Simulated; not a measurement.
# Ta3O: the cost of one run

Method: DFT PBE, scalar-relativistic, plane waves, PAW.

16 further runs of the same task are left out: 16 set aside as unsound or not needed. Runs told in other sessions of the task aren't counted.

## Step 1: The structure to begin with

The structure is trigonal, space group P3m1 (No. 156). The conventional cell has a = 4.694 Å, b = 4.694 Å, c = 22.488 Å, α = 90.00°, β = 90.00°, γ = 120.00°. Around Ta (site symmetry 3m) lie 4 Ta at 2.80 to 2.87 Å. Ta (site symmetry 3m) has 7 Ta at 2.68 to 2.87 Å in its first shell of neighbours. Around Ta (site symmetry 3m) lie 7 Ta at 2.57 to 2.87 Å. Ta (site symmetry 3m) has 13 Ta at 2.80 to 3.28 Å in its first shell of neighbours. Ta (site symmetry 3m) has 1 O at 2.07 Å in its first shell of neighbours. Ta (site symmetry 3m) is surrounded by 4 Ta at 2.57 to 2.84 Å. Around O (site symmetry 3m) lie 1 O at 1.25 Å and 1 Ta at 2.07 Å. O (site symmetry 3m) has 1 O at 1.25 Å in its first shell of neighbours.

Coordinates:

```
CELL_PARAMETERS angstrom
4.69373 0.00000 0.00000
-2.34686 4.06489 0.00000
0.00000 0.00000 22.48819
ATOMIC_POSITIONS crystal
Ta 0.66667 0.33333 0.17787
Ta 0.33333 0.66667 0.22048
Ta 0.00000 0.00000 0.26308
Ta 0.66667 0.33333 0.30237
Ta 0.33333 0.66667 0.33951
Ta 0.00000 0.00000 0.37745
O 0.33333 0.66667 0.43170
O 0.33333 0.66667 0.48729
```

This is the geometry of the first run shown, built on a cell relaxed beforehand with the same method.

## Step 2: Plan of the line

Atoms count from 1 in the order of the input.

O2 stands on one site of a rigid substrate while its tilt and height are varied at a fixed bond length.

- tilt of the O7-O8 axis from the surface normal: 7 values from 0 to 90 °
- height of O7 above the plane of Ta6: 6 values from 1.22 to 2.77 Å

Nothing else is relaxed. Points are written as (first, second).

## Step 3: The run at (0°, 1.22 Å)

The cell repeats along c, and a dipole correction in the vacuum removes the field between the copies.

File input.yaml:

```yaml
crystal:
  lattice:
    - [4.6937283337, 0.0, 0.0]
    - [-2.3468641668, 4.0648879754, 0.0]
    - [0.0, 0.0, 22.4881920915]
  atoms:
    - { symbol: Ta, position: [0.6666666667, 0.3333333333, 0.1778711238] }
    - { symbol: Ta, position: [0.3333333333, 0.6666666667, 0.2204758507] }
    - { symbol: Ta, position: [0.0, 0.0, 0.2630805777] }
    - { symbol: Ta, position: [0.6666666667, 0.3333333333, 0.30236615] }
    - { symbol: Ta, position: [0.3333333333, 0.6666666667, 0.3395087736] }
    - { symbol: Ta, position: [0.0, 0.0, 0.3774510666] }
    - { symbol: O, position: [0.3333333333, 0.6666666667, 0.4317017594], spin: 1.0 }
    - { symbol: O, position: [0.3333333333, 0.6666666667, 0.4872864856], spin: 1.0 }
basis:
  ecutwfc: 420
kpoints:
  mp_grid: { grid: [6, 6, 1] }
hamiltonian:
  xc: pbe
  pseudopotentials: { kind: paw, paw: { folder: soft_1 } }
scf:
  occupations: { method: gaussian, width: 0.1 }
output:
  forces: true
  eigenvalues: true
  populations: true
magnetization:
  spin_polarized: true
efield:
  axis: 3
  dipole_correction: true
  ramp_width: 0.04
```

Launch:

```bash
$ dft run input.yaml --threads 4 --pin off --max-ram 12288MiB --backend cpu --events-out ev --progress --plain --runs-dir out
```

Q: Estimate wall time and peak memory on 4 threads of Arm Neoverse N1, shared host.

About 39 s, with a peak of 0.95 GiB.
